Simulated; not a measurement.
# LiW: a trial structure relaxed, part 2 of 4

Where does LiW go from the start given, PbS type (C2/m, No. 12)?

DFT PBE, scalar-relativistic, plane waves, PAW. Earlier steps stand in the parts before.

## 3. Coarse relaxation

The input, input.yaml:

```yaml
crystal:
  lattice:
    - [2.1290803454, -2.0997561645, 0.0]
    - [2.1290803454, 2.0997561645, 0.0]
    - [-0.7820143605, 0.0, 8.4781565033]
  atoms:
    - { symbol: Li, position: [0.7756, 0.7756, 0.63638] }
    - { symbol: Li, position: [0.2244, 0.2244, 0.36362] }
    - { symbol: W, position: [0.2684, 0.2684, 0.5986] }
    - { symbol: W, position: [0.7316, 0.7316, 0.4014] }
basis:
  ecutwfc: 420
kpoints:
  mp_grid: { grid: [6, 6, 2] }
hamiltonian:
  xc: pbe
scf:
  occupations: { method: gaussian, width: 0.1 }
  lower_state_search: "off"
output:
  forces: true
  stress: true
  eigenvalues: true
relax:
  adjacent_minimum: "off"
  f_tol: 0.04
  max_steps: 70
  cell: { stress_tol: 0.4 }
```

Command:

```bash
$ dft run input.yaml --threads 1 --pin off --max-ram 2560MiB --backend cpu --events-out ev --progress --plain --runs-dir out
```

What it wrote:

```text
Warning: RAYON_NUM_THREADS=1 ignored (pool sized by the plan → 1); use --threads N
Engine: dft, aarch64-unknown-linux-gnu
Pseudopotentials: kind: paw
Pseudopotential: Li, paw, valence charge 3, recommended cutoff 420 eV (normal), Li.paw
Pseudopotential: W, paw, valence charge 14, recommended cutoff 420 eV (normal), W.paw
Functional definition: PBE
  parameter kappa = 0.804
  parameter beta = 0.06672455060314922
  exchange = pbe_x(kappa = kappa, mu = beta*pi^2/3)
  correlation = pbe_c(beta = beta)
Crystal: 4 atoms, lattice volume = 75.804 Å³
Basis set: ecut = 420 eV, 1433 PW (Γ), exchange–correlation on 40×40×120 points (8 copies of the dense FFT grid, shifted against one another)
Bands: 21, of which v1, the nominal top of the filled ones, is band 17 counted from 1 (16 counted from 0)
Symmetry: 4 space group operations
Space group: C2/m (ITA 12), of the structure as read, at distance tolerance 4.2e-5 Å
k-points: 26 of 72
Non-local potential: Li, projectors of the file, l = 0: 3, l = 1: 2, l = 2: 1
Non-local potential: W, projectors of the file, l = 0: 3, l = 1: 2, l = 2: 2, l = 3: 1
PAW form: soft (Blöchl's): semilocal exchange-correlation on the pseudo side does not see the compensation charge
PAW one-centre angular grid: Li, 110 points (default); XC on 64 Gauss nodes
PAW one-centre angular grid: W, 590 points (default); XC on 64 Gauss nodes
Initial density: superposition of atomic densities (neutral atoms: chi_scale 0, normalization atom), corrected by the library's trained network
Initial wavefunctions: pseudopotential atomic-orbital guess
Functional: x = pbe(κ = 0.804, μ = 0.2195149727645171), c = pbe(β = 0.06672455060314922)
SCF iter   1: F=—  HF=-21166.999545 eV  |F-HF|=—  |Δ(HF+E_count)|=         —  Δρ=1.18e-2  dr2=1.01e-1  ethr=1.77e-3  ⟨swp⟩=7.8  Hψ=2978  notcnv=0
preconditioner: auto → LDOS  [metal: Δε(μ)=0.055 eV  Ē_g=4.162 eV  σ=0.100 eV  W_gap=0.29  n_scr=18 (ndim 8)  ℏωp=16.0 eV  f_vac=0.349  D(μ)=3.19/eV (n_scr^D=26)  β→1.0]
SCF iter   2: F=—  HF=-21166.984918 eV  |F-HF|=—  |Δ(HF+E_count)|=   1.46e-2  Δρ=5.85e-3  dr2=3.48e-2  ethr=2.96e-4  ⟨swp⟩=3.0  Hψ=1404  notcnv=0  defer=6
SCF iter   3: F=—  HF=-21166.978961 eV  |F-HF|=—  |Δ(HF+E_count)|=   5.96e-3  Δρ=2.07e-3  dr2=7.60e-3  ethr=1.02e-4  ⟨swp⟩=2.5  Hψ=1040  notcnv=0  defer=6
SCF iter   4: F=—  HF=-21166.977643 eV  |F-HF|=—  |Δ(HF+E_count)|=   1.32e-3  Δρ=6.79e-4  dr2=7.92e-4  ethr=2.23e-5  ⟨swp⟩=2.5  Hψ=900  notcnv=0  defer=6
SCF iter   5: F=—  HF=-21166.977661 eV  |F-HF|=—  |Δ(HF+E_count)|=   1.79e-5  Δρ=2.77e-4  dr2=1.10e-4  ethr=2.33e-6  ⟨swp⟩=1.8  Hψ=642  notcnv=0  defer=6
SCF iter   6: F=—  HF=-21166.977671 eV  |F-HF|=—  |Δ(HF+E_count)|=   1.05e-5  Δρ=6.99e-5  dr2=4.21e-6  ethr=3.23e-7  ⟨swp⟩=2.0  Hψ=671  notcnv=0  defer=6
SCF iter   7: F=—  HF=-21166.977647 eV  |F-HF|=—  |Δ(HF+E_count)|=   2.48e-5  Δρ=1.79e-5  dr2=1.42e-7  ethr=1.24e-8  ⟨swp⟩=2.8  Hψ=1012  notcnv=0  defer=5
iter 8 did not close the SCF: its close was put off until two iterations running show no level that it waits for move by more than its bar (scf_convergence_deferred on its scf_iter line)
SCF iter   8: F=-21166.977647 eV  HF=-21166.977647 eV  |F-HF|=3.70e-9  |Δ(HF+E_count)|=   8.16e-8  Δρ=4.71e-6  dr2=1.66e-8  ethr=2.94e-10  ⟨swp⟩=8.9  Hψ=2700  notcnv=0
iter 9 did not close the SCF: its close was put off until two iterations running show no level that it waits for move by more than its bar (scf_convergence_deferred on its scf_iter line)
SCF iter   9: F=-21166.977647 eV  HF=-21166.977647 eV  |F-HF|=1.42e-10  |Δ(HF+E_count)|=  3.31e-10  Δρ=1.29e-6  dr2=1.73e-9  ethr=4.87e-11  ⟨swp⟩=2.8  Hψ=1911  notcnv=0
SCF iter  10: F=-21166.977647 eV  HF=-21166.977647 eV  |F-HF|=4.73e-11  |Δ(HF+E_count)|=  3.60e-10  Δρ=4.29e-7  dr2=1.35e-10  ethr=5.10e-12  ⟨swp⟩=2.0  Hψ=1746  notcnv=0
SCF 1 converged in 10 iterations: F = -21166.977647 eV  dr2 = 1.35e-10
relax step   1: F+E_penalty+E_count = -21166.97764666 eV  Δ(F+E_penalty+E_count) = +0.000e0 eV  max|allowed force component| = 6.956e0 eV/Å  Δτ_max = 0.0000 Å  P = +40.476 GPa  Ω = 75.804 Å³  (10 SCF iters, dr2 threshold 1.00e-7 eV, accepted)
Crystal: 4 atoms, lattice volume = 84.600 Å³
Basis set: ecut = 420 eV, 1673 PW (Γ), exchange–correlation on 40×40×120 points (8 copies of the dense FFT grid, shifted against one another)
Initial density: handed on by an earlier stage of this run
Initial wavefunctions: those handed on with the density
SCF iter   1: F=—  HF=-21171.314422 eV  |F-HF|=—  |Δ(HF+E_count)|=         —  Δρ=2.69e-2  dr2=3.88e0  ethr=3.10e-3  ⟨swp⟩=6.9  Hψ=2565  notcnv=0
preconditioner: auto → LDOS  [metal: Δε(μ)=0.032 eV  Ē_g=3.666 eV  σ=0.100 eV  W_gap=0.18  n_scr=18 (ndim 8)  ℏωp=15.1 eV  f_vac=0.347  D(μ)=4.61/eV (n_scr^D=50)  β→1.0]
SCF iter   2: F=—  HF=-21171.183929 eV  |F-HF|=—  |Δ(HF+E_count)|=   1.30e-1  Δρ=2.75e-2  dr2=2.71e0  ethr=3.10e-3  ⟨swp⟩=4.1  Hψ=1573  notcnv=0  defer=2
SCF iter   3: F=—  HF=-21170.786507 eV  |F-HF|=—  |Δ(HF+E_count)|=   3.97e-1  Δρ=6.43e-3  dr2=6.65e-2  ethr=3.10e-3  ⟨swp⟩=2.6  Hψ=1009  notcnv=0  defer=2
SCF iter   4: F=—  HF=-21170.795473 eV  |F-HF|=—  |Δ(HF+E_count)|=   8.97e-3  Δρ=1.47e-3  dr2=6.58e-3  ethr=1.96e-4  ⟨swp⟩=2.8  Hψ=1149  notcnv=0  defer=2
SCF iter   5: F=—  HF=-21170.795417 eV  |F-HF|=—  |Δ(HF+E_count)|=   5.67e-5  Δρ=4.53e-4  dr2=4.91e-4  ethr=1.93e-5  ⟨swp⟩=2.0  Hψ=645  notcnv=0  defer=2
SCF iter   6: F=—  HF=-21170.795423 eV  |F-HF|=—  |Δ(HF+E_count)|=   6.49e-6  Δρ=1.93e-4  dr2=5.57e-5  ethr=1.44e-6  ⟨swp⟩=2.0  Hψ=713  notcnv=0  defer=2
SCF iter   7: F=—  HF=-21170.795332 eV  |F-HF|=—  |Δ(HF+E_count)|=   9.10e-5  Δρ=8.50e-5  dr2=8.24e-6  ethr=1.64e-7  ⟨swp⟩=2.0  Hψ=725  notcnv=0  defer=2
SCF iter   8: F=—  HF=-21170.795334 eV  |F-HF|=—  |Δ(HF+E_count)|=   2.26e-6  Δρ=3.54e-5  dr2=1.90e-6  ethr=2.42e-8  ⟨swp⟩=2.7  Hψ=923  notcnv=0  defer=2
SCF iter   9: F=-21170.795334 eV  HF=-21170.795334 eV  |F-HF|=6.74e-8  |Δ(HF+E_count)|=   2.47e-7  Δρ=1.09e-5  dr2=1.61e-7  ethr=1.18e-9  ⟨swp⟩=5.5  Hψ=2771  notcnv=0
SCF 2 converged in 9 iterations: F = -21170.795334 eV  dr2 = 1.61e-7
relax step   2: F+E_penalty+E_count = -21170.79533400 eV  Δ(F+E_penalty+E_count) = -3.818e0 eV  max|allowed force component| = 4.849e0 eV/Å  Δτ_max = 0.1850 Å  P = +18.809 GPa  Ω = 84.600 Å³  energy of the carried Pulay correction = -1.558e-3 eV  (9 SCF iters, dr2 threshold 4.00e-7 eV, accepted)
Crystal: 4 atoms, lattice volume = 89.817 Å³
Basis set: ecut = 420 eV, 1761 PW (Γ), exchange–correlation on 40×40×120 points (8 copies of the dense FFT grid, shifted against one another)
SCF iter   1: F=—  HF=-21173.698242 eV  |F-HF|=—  |Δ(HF+E_count)|=         —  Δρ=1.62e-2  dr2=1.13e0  ethr=3.10e-3  ⟨swp⟩=6.7  Hψ=2690  notcnv=0
preconditioner: auto → LDOS  [metal: Δε(μ)=0.022 eV  Ē_g=3.895 eV  σ=0.100 eV  W_gap=0.12  n_scr=18 (ndim 8)  ℏωp=14.7 eV  f_vac=0.347  D(μ)=3.24/eV (n_scr^D=26)  β→1.0]
SCF iter   2: F=—  HF=-21173.607425 eV  |F-HF|=—  |Δ(HF+E_count)|=   9.08e-2  Δρ=1.19e-2  dr2=3.45e-1  ethr=3.10e-3  ⟨swp⟩=2.2  Hψ=1014  notcnv=0  defer=2
SCF iter   3: F=—  HF=-21173.557164 eV  |F-HF|=—  |Δ(HF+E_count)|=   5.03e-2  Δρ=3.11e-3  dr2=4.59e-2  ethr=1.01e-3  ⟨swp⟩=2.7  Hψ=881  notcnv=0  defer=2
SCF iter   4: F=—  HF=-21173.554746 eV  |F-HF|=—  |Δ(HF+E_count)|=   2.42e-3  Δρ=8.74e-4  dr2=3.51e-3  ethr=1.35e-4  ⟨swp⟩=1.7  Hψ=681  notcnv=0  defer=2
SCF iter   5: F=—  HF=-21173.554722 eV  |F-HF|=—  |Δ(HF+E_count)|=   2.50e-5  Δρ=1.80e-4  dr2=1.03e-4  ethr=1.03e-5  ⟨swp⟩=2.0  Hψ=660  notcnv=0  defer=2
SCF iter   6: F=—  HF=-21173.554659 eV  |F-HF|=—  |Δ(HF+E_count)|=   6.25e-5  Δρ=5.76e-5  dr2=9.53e-6  ethr=3.03e-7  ⟨swp⟩=2.0  Hψ=741  notcnv=0  defer=2
SCF iter   7: F=—  HF=-21173.554662 eV  |F-HF|=—  |Δ(HF+E_count)|=   2.91e-6  Δρ=2.88e-5  dr2=1.30e-6  ethr=2.80e-8  ⟨swp⟩=2.1  Hψ=748  notcnv=0  defer=2
SCF iter   8: F=-21173.554662 eV  HF=-21173.554662 eV  |F-HF|=6.36e-8  |Δ(HF+E_count)|=   1.68e-7  Δρ=1.16e-5  dr2=2.19e-7  ethr=1.18e-9  ⟨swp⟩=8.5  Hψ=2687  notcnv=0
SCF 3 converged in 8 iterations: F = -21173.554662 eV  dr2 = 2.19e-7
relax step   3: F+E_penalty+E_count = -21173.55466204 eV  Δ(F+E_penalty+E_count) = -2.759e0 eV  max|allowed force component| = 3.597e0 eV/Å  Δτ_max = 0.1955 Å  P = +11.324 GPa  Ω = 89.817 Å³  energy of the carried Pulay correction = -2.404e-3 eV  (8 SCF iters, dr2 threshold 4.00e-7 eV, accepted)
[... from here on, the SCF cycles and remarks between the steps are left out ...]
relax step   4: F+E_penalty+E_count = -21175.27904839 eV  Δ(F+E_penalty+E_count) = -1.724e0 eV  max|allowed force component| = 2.209e0 eV/Å  Δτ_max = 0.1950 Å  P = +8.952 GPa  Ω = 94.586 Å³  energy of the carried Pulay correction = -3.133e-3 eV  (8 SCF iters, dr2 threshold 4.00e-7 eV, accepted)
relax step   5: F+E_penalty+E_count = -21175.98130137 eV  Δ(F+E_penalty+E_count) = -7.023e-1 eV  max|allowed force component| = 1.312e0 eV/Å  Δτ_max = 0.1571 Å  P = +6.297 GPa  Ω = 97.924 Å³  energy of the carried Pulay correction = -3.620e-3 eV  (8 SCF iters, dr2 threshold 4.00e-7 eV, accepted)
relax step   6: F+E_penalty+E_count = -21176.22492443 eV  Δ(F+E_penalty+E_count) = -2.436e-1 eV  max|allowed force component| = 9.659e-1 eV/Å  Δτ_max = 0.1024 Å  P = +2.563 GPa  Ω = 101.913 Å³  energy of the carried Pulay correction = -4.178e-3 eV  (7 SCF iters, dr2 threshold 4.00e-7 eV, accepted)
relax step   7: F+E_penalty+E_count = -21176.27588334 eV  Δ(F+E_penalty+E_count) = -5.096e-2 eV  max|allowed force component| = 7.835e-1 eV/Å  Δτ_max = 0.2000 Å  P = +1.253 GPa  Ω = 93.604 Å³  energy of the carried Pulay correction = -2.987e-3 eV  (7 SCF iters, dr2 threshold 4.00e-7 eV, accepted)
relax step   8: F+E_penalty+E_count = -21176.32747492 eV  Δ(F+E_penalty+E_count) = -5.159e-2 eV  max|allowed force component| = 1.639e-1 eV/Å  Δτ_max = 0.0346 Å  P = -0.222 GPa  Ω = 97.594 Å³  energy of the carried Pulay correction = -3.573e-3 eV  (6 SCF iters, dr2 threshold 4.00e-7 eV, accepted)
relax step   9: F+E_penalty+E_count = -21176.33841243 eV  Δ(F+E_penalty+E_count) = -1.094e-2 eV  max|allowed force component| = 3.134e-1 eV/Å  Δτ_max = 0.0311 Å  P = -1.476 GPa  Ω = 97.162 Å³  energy of the carried Pulay correction = -3.511e-3 eV  (6 SCF iters, dr2 threshold 4.00e-7 eV, accepted)
relax step  10: F+E_penalty+E_count = -21176.39705204 eV  Δ(F+E_penalty+E_count) = -5.864e-2 eV  max|allowed force component| = 1.550e-1 eV/Å  Δτ_max = 0.1242 Å  P = -0.933 GPa  Ω = 92.615 Å³  energy of the carried Pulay correction = -2.837e-3 eV  (6 SCF iters, dr2 threshold 4.00e-7 eV, accepted)
relax step  11: F+E_penalty+E_count = -21176.46586336 eV  Δ(F+E_penalty+E_count) = -6.881e-2 eV  max|allowed force component| = 2.032e-1 eV/Å  Δτ_max = 0.1278 Å  P = -0.541 GPa  Ω = 87.962 Å³  energy of the carried Pulay correction = -2.110e-3 eV  (6 SCF iters, dr2 threshold 4.00e-7 eV, accepted)
relax step  12: F+E_penalty+E_count = -21176.54309042 eV  Δ(F+E_penalty+E_count) = -7.723e-2 eV  max|allowed force component| = 3.020e-1 eV/Å  Δτ_max = 0.1348 Å  P = -0.118 GPa  Ω = 83.419 Å³  energy of the carried Pulay correction = -1.359e-3 eV  (6 SCF iters, dr2 threshold 4.00e-7 eV, accepted)
relax step  13: F+E_penalty+E_count = -21176.62842290 eV  Δ(F+E_penalty+E_count) = -8.533e-2 eV  max|allowed force component| = 4.178e-1 eV/Å  Δτ_max = 0.1442 Å  P = +0.336 GPa  Ω = 79.011 Å³  energy of the carried Pulay correction = -5.886e-4 eV  (6 SCF iters, dr2 threshold 4.00e-7 eV, accepted)
relax step  14: F+E_penalty+E_count = -21176.71705855 eV  Δ(F+E_penalty+E_count) = -8.864e-2 eV  max|allowed force component| = 5.504e-1 eV/Å  Δτ_max = 0.1475 Å  P = +0.877 GPa  Ω = 74.852 Å³  energy of the carried Pulay correction = +1.795e-4 eV  (6 SCF iters, dr2 threshold 4.00e-7 eV, accepted)
relax step  15: F+E_penalty+E_count = -21176.82218492 eV  Δ(F+E_penalty+E_count) = -1.051e-1 eV  max|allowed force component| = 1.455e-1 eV/Å  Δτ_max = 0.1943 Å  P = +0.095 GPa  Ω = 70.802 Å³  energy of the carried Pulay correction = +9.693e-4 eV  (6 SCF iters, dr2 threshold 4.00e-7 eV, accepted)
relax step  16: F+E_penalty+E_count = -21176.86650781 eV  Δ(F+E_penalty+E_count) = -4.432e-2 eV  max|allowed force component| = 5.528e-1 eV/Å  Δτ_max = 0.1307 Å  P = +1.717 GPa  Ω = 67.333 Å³  energy of the carried Pulay correction = +1.681e-3 eV  (6 SCF iters, dr2 threshold 4.00e-7 eV, accepted)
relax step  17: F+E_penalty+E_count = -21176.87850780 eV  Δ(F+E_penalty+E_count) = -1.200e-2 eV  max|allowed force component| = 2.444e-1 eV/Å  Δτ_max = 0.1379 Å  P = +1.787 GPa  Ω = 64.284 Å³  energy of the carried Pulay correction = +2.337e-3 eV  (6 SCF iters, dr2 threshold 4.00e-7 eV, accepted)
relax step  18: F+E_penalty+E_count = -21176.87232152 eV  Δ(F+E_penalty+E_count) = +6.186e-3 eV  max|allowed force component| = 1.515e-1 eV/Å  Δτ_max = 0.0606 Å  P = -2.191 GPa  Ω = 68.033 Å³  energy of the carried Pulay correction = +1.535e-3 eV  (6 SCF iters, dr2 threshold 4.00e-7 eV, rejected (line search))
relax step  19: F+E_penalty+E_count = -21176.88662235 eV  Δ(F+E_penalty+E_count) = -8.115e-3 eV  max|allowed force component| = 7.444e-2 eV/Å  Δτ_max = 0.0659 Å  P = -0.443 GPa  Ω = 65.475 Å³  energy of the carried Pulay correction = +2.077e-3 eV  (7 SCF iters, accepted)
relax step  20: F+E_penalty+E_count = -21176.89126540 eV  Δ(F+E_penalty+E_count) = -4.643e-3 eV  max|allowed force component| = 4.116e-2 eV/Å  Δτ_max = 0.0151 Å  P = +0.099 GPa  Ω = 65.932 Å³  energy of the carried Pulay correction = +1.979e-3 eV  (6 SCF iters, dr2 threshold 4.00e-7 eV, accepted)
relax step  21: F+E_penalty+E_count = -21176.89201287 eV  Δ(F+E_penalty+E_count) = -7.475e-4 eV  max|allowed force component| = 1.684e-2 eV/Å  Δτ_max = 0.0050 Å  P = +0.037 GPa  Ω = 65.867 Å³  energy of the carried Pulay correction = +1.993e-3 eV  (6 SCF iters, dr2 threshold 4.00e-7 eV, accepted)
Basis set: ecut = 420 eV, 1293 PW (Γ), exchange–correlation on 48×48×90 points (8 copies of the dense FFT grid, shifted against one another)
Initial wavefunctions: pseudopotential atomic-orbital guess (no wavefunctions were taken with the density)
iter 1 solved again at ethr=3.81e-7 eV; its pass at ethr=3.10e-3 eV (dr2=1.29e-4 eV) is discarded
SCF iter   1: F=—  HF=-21176.892234 eV  |F-HF|=—  |Δ(HF+E_count)|=         —  Δρ=4.36e-4  dr2=6.02e-6  ethr=3.81e-7  ⟨swp⟩=2.9  Hψ=3511  notcnv=0
preconditioner: auto → Kerker (q_TF=auto, 2.444 Å⁻¹)  [metal: Δε(μ)=0.069 eV  Ē_g=4.143 eV  σ=0.100 eV  W_gap=0.37  n_scr=16 (ndim 8)  ℏωp=17.1 eV  f_vac=0.000  D(μ)=1.62/eV (n_scr^D=8)]
SCF iter   2: F=—  HF=-21176.892531 eV  |F-HF|=—  |Δ(HF+E_count)|=   2.97e-4  Δρ=2.23e-4  dr2=1.48e-6  ethr=1.77e-8  ⟨swp⟩=2.2  Hψ=906  notcnv=0
SCF iter   3: F=—  HF=-21176.892653 eV  |F-HF|=—  |Δ(HF+E_count)|=   1.22e-4  Δρ=1.14e-5  dr2=1.68e-7  ethr=4.36e-9  ⟨swp⟩=2.0  Hψ=935  notcnv=0
SCF iter   4: F=—  HF=-21176.892653 eV  |F-HF|=—  |Δ(HF+E_count)|=   8.25e-8  Δρ=2.39e-6  dr2=5.57e-9  ethr=4.94e-10  ⟨swp⟩=2.0  Hψ=647  notcnv=0
SCF iter   5: F=—  HF=-21176.892653 eV  |F-HF|=—  |Δ(HF+E_count)|=   3.86e-9  Δρ=8.62e-7  dr2=2.62e-9  ethr=1.64e-11  ⟨swp⟩=2.3  Hψ=987  notcnv=0
SCF iter   6: F=-21176.892653 eV  HF=-21176.892653 eV  |F-HF|=1.49e-10  |Δ(HF+E_count)|=  3.49e-10  Δρ=2.45e-7  dr2=1.93e-10  ethr=7.53e-12  ⟨swp⟩=3.8  Hψ=1552  notcnv=0
SCF 22 converged in 6 iterations: F = -21176.892653 eV  dr2 = 1.93e-10
relax step  22: F+E_penalty+E_count = -21176.89265347 eV  Δ(F+E_penalty+E_count) = -6.406e-4 eV  max|allowed force component| = 1.671e-2 eV/Å  Δτ_max = 0.0000 Å  P = +0.038 GPa  Ω = 65.867 Å³  stress off target by 1.02e-1 GPa  SCF on the basis re-selected at this cell (its energy is not comparable with the rows above)  (6 SCF iters)
basis re-selected at this cell: Δ(F+E_penalty+E_count) = -6.406e-4 eV, ΔP = +0.001 GPa vs the last step (what re-selecting the basis moved, of the pressure what is left beyond the Pulay correction that the steps carried, after the strain that the cell walked since its last selection, with what the two solves' SCF thresholds leave and, on support functions, any second-order correction that the steps lacked; it is no measure of the basis error at this ecutwfc). The dense FFT grid was sized anew with the basis: this SCF ran on 24×24×45 points, the steps before it on 20×20×60, so part of this shift can come from that change (see relax.cell in the input reference). This SCF's stress stands 1.02e-1 GPa from its target on what of the cell is left free (relax.cell.stress_tol is 4.00e-1 GPa) and its largest allowed force component is 1.67e-2 eV/Å (relax.f_tol is 4.00e-2 eV/Å): within both
SCF converged after 6 iterations
Free energy (F): -21176.892653 eV
Harris-Foulkes:  -21176.892653 eV  (|F-HF|=1.49e-10)
Internal energy: -21176.884547 eV  (E = F + TS)
E sigma→0 (E₀):  -21176.888600 eV
Entropy (-TS):   -0.008107 eV (-2.027 meV/atom)
Fermi energy:    11.185946 eV
--- Per-component energies (eV) ---
  E_band       = -581.806046
  E_kinetic    = 940.471561
  E_local      = -3123.697919  (includes V_loc(G=0)·N_el)
  E_nonlocal   = -60.887543
  E_hartree    = 1219.565641
  E_xc         = -552.105830
  E_vxc        = -501.065671  (∫ρ·V_xc dr)
  E_paw        = -17167.727342  (= ΣΔE_a)
  E_vpaw       = -275.756963  (= ΣTr[D̂ρ^β])
  E_aug_tail   = -0.000124  (compensation charges beyond the density's cutoff)
  E_ewald      = -2432.502990
  E_smearing   = -0.008107  (= −TS)
  E_closure    = 0.000000  (closes the sum)
  Σ components = -21176.892653   (vs F -21176.892653, Δ=0.00e0)
--- Forces (eV/Å), atoms counted from 1 ---
  atom   1  Li    -0.00464676     0.00000000    -0.00143096
  atom   2  Li     0.00464676    -0.00000000     0.00143096
  atom   3  W      0.01670635     0.00000000     0.00651084
  atom   4  W     -0.01670635    -0.00000000    -0.00651084
  max |Σ_I F_I| component: 8.67e-19 eV/Å
--- Stress (GPa, compression-positive) ---
        0.100998       0.000000       0.011338
        0.000000       0.031514      -0.000000
        0.011338      -0.000000      -0.019116
  P = ⅓ Tr σ = 0.0378 GPa (0.378 kbar)
--- Band table (eV; the first three rows and the last of 26) ---
  k-point 0: bands = ["-62.4313", "-62.1892", "-34.1294", "-34.0876", "-27.0134", "-26.9835", "-26.7643", "-26.4736", "-26.0363", "-26.0159", "4.0762", "6.6027", "7.7888", "9.0475", "10.0509", "10.7757", "11.3244", "11.5362", "12.5148", "12.5580", "12.9353"]
  k-point 1: bands = ["-62.4313", "-62.1892", "-34.1297", "-34.0874", "-27.0134", "-26.9835", "-26.7643", "-26.4735", "-26.0364", "-26.0159", "4.1892", "6.6080", "7.5147", "8.5492", "10.0532", "11.2388", "11.3593", "11.5820", "12.3700", "12.4099", "12.8960"]
  k-point 2: bands = ["-62.4143", "-62.2035", "-34.1258", "-34.0896", "-27.0647", "-26.9506", "-26.8062", "-26.4001", "-26.0862", "-26.0487", "4.6144", "6.8845", "7.8967", "9.0256", "9.5492", "10.7588", "10.9872", "11.3739", "11.9742", "13.4728", "13.7906"]
  k-point 25: bands = ["-62.3002", "-62.2975", "-34.1022", "-34.1015", "-27.3114", "-27.2979", "-26.6190", "-26.5878", "-26.0091", "-25.9902", "7.7728", "7.7777", "9.6670", "9.6983", "9.7484", "9.7531", "12.3176", "12.3816", "13.3201", "13.3261", "14.4055"]
--- Relaxed structure (21 steps of the walk, 20 accepted, 1 SCFs on fresh bases) ---
  F+E_penalty+E_count = -21176.89265347 eV   max|allowed force component| = 1.671e-2 eV/Å   (the final SCF, on the basis selected at the relaxed cell)
  cell:  # Å, volume = 65.8670 Å³
    - [2.308812080027018, -2.3001652416976417, 0.12559734987215776]
    - [2.308812080027018, 2.3001652416976417, 0.12559734987215798]
    - [-0.34789209118454656, 5.097414962854493e-16, 6.182484890573567]
  atoms:
    - { symbol: Li, position: [0.7465544204145927, 0.7465544204145925, 0.8808066233687002] }
    - { symbol: Li, position: [0.2534455795854069, 0.25344557958540714, 0.1191933766312996] }
    - { symbol: W, position: [0.24038355232498443, 0.24038355232498443, 0.5946778836932651] }
    - { symbol: W, position: [0.7596164476750153, 0.7596164476750153, 0.4053221163067349] }
```

Wall time 57 s (1 thread of Arm Neoverse V2, shared host); peak memory 0.34 GiB.

Relaxation path:

| step | E - E(step 1) (eV/cell) | largest force component (eV/Å) | pressure (GPa) | volume (Å³) |
| --- | --- | --- | --- | --- |
| 1 | 0.0000 | 6.9557 | 40.48 | 75.80 |
| 2 | -3.8177 | 4.8486 | 18.81 | 84.60 |
| 3 | -6.5770 | 3.5970 | 11.32 | 89.82 |
| 4 | -8.3014 | 2.2089 | 8.95 | 94.59 |
| 5 | -9.0037 | 1.3116 | 6.30 | 97.92 |
| 6 | -9.2473 | 0.9659 | 2.56 | 101.91 |
| 7 | -9.2982 | 0.7835 | 1.25 | 93.60 |
| 8 | -9.3498 | 0.1639 | -0.22 | 97.59 |
| 9 | -9.3608 | 0.3134 | -1.48 | 97.16 |
| 10 | -9.4194 | 0.1550 | -0.93 | 92.62 |
| 11 | -9.4882 | 0.2032 | -0.54 | 87.96 |
| 12 | -9.5654 | 0.3020 | -0.12 | 83.42 |
| 13 | -9.6508 | 0.4178 | 0.34 | 79.01 |
| 14 | -9.7394 | 0.5504 | 0.88 | 74.85 |
| 15 | -9.8445 | 0.1455 | 0.10 | 70.80 |
| 16 | -9.8889 | 0.5528 | 1.72 | 67.33 |
| 17 | -9.9009 | 0.2444 | 1.79 | 64.28 |
| 18 | -9.8947 | 0.1515 | -2.19 | 68.03 |
| 19 | -9.9090 | 0.0744 | -0.44 | 65.48 |
| 20 | -9.9136 | 0.0412 | 0.10 | 65.93 |
| 21 | -9.9144 | 0.0168 | 0.04 | 65.87 |
| 22 | -9.9150 | 0.0167 | 0.04 | 65.87 |

Step 1 is the start. Step 22 repeats the geometry before it on a plane-wave basis chosen anew for that cell, so its energy need not be comparable with the rows above. Step 18 was tried and not accepted.

Lengths and angles in the start's conventional setting:

|  | before | after | change |
| --- | --- | --- | --- |
| a (Å) | 4.258 | 4.624 | +8.6 % |
| b (Å) | 4.200 | 4.600 | +9.5 % |
| c (Å) | 8.514 | 6.192 | -27.3 % |
| β (°) | 95.27 | 90.11 | -5.4 % |
| volume (Å³/atom) | 18.95 | 16.47 | -13.1 % |
| shortest distance (Å) | 1.992 | 2.512 | +26.1 % |
| space group (0.01 Å) | C2/m | C2/m | same |

Forces and stress were held to the start's 4 operations: a distortion of lower symmetry was not tested.

(Part 2 of 4 ends here.)
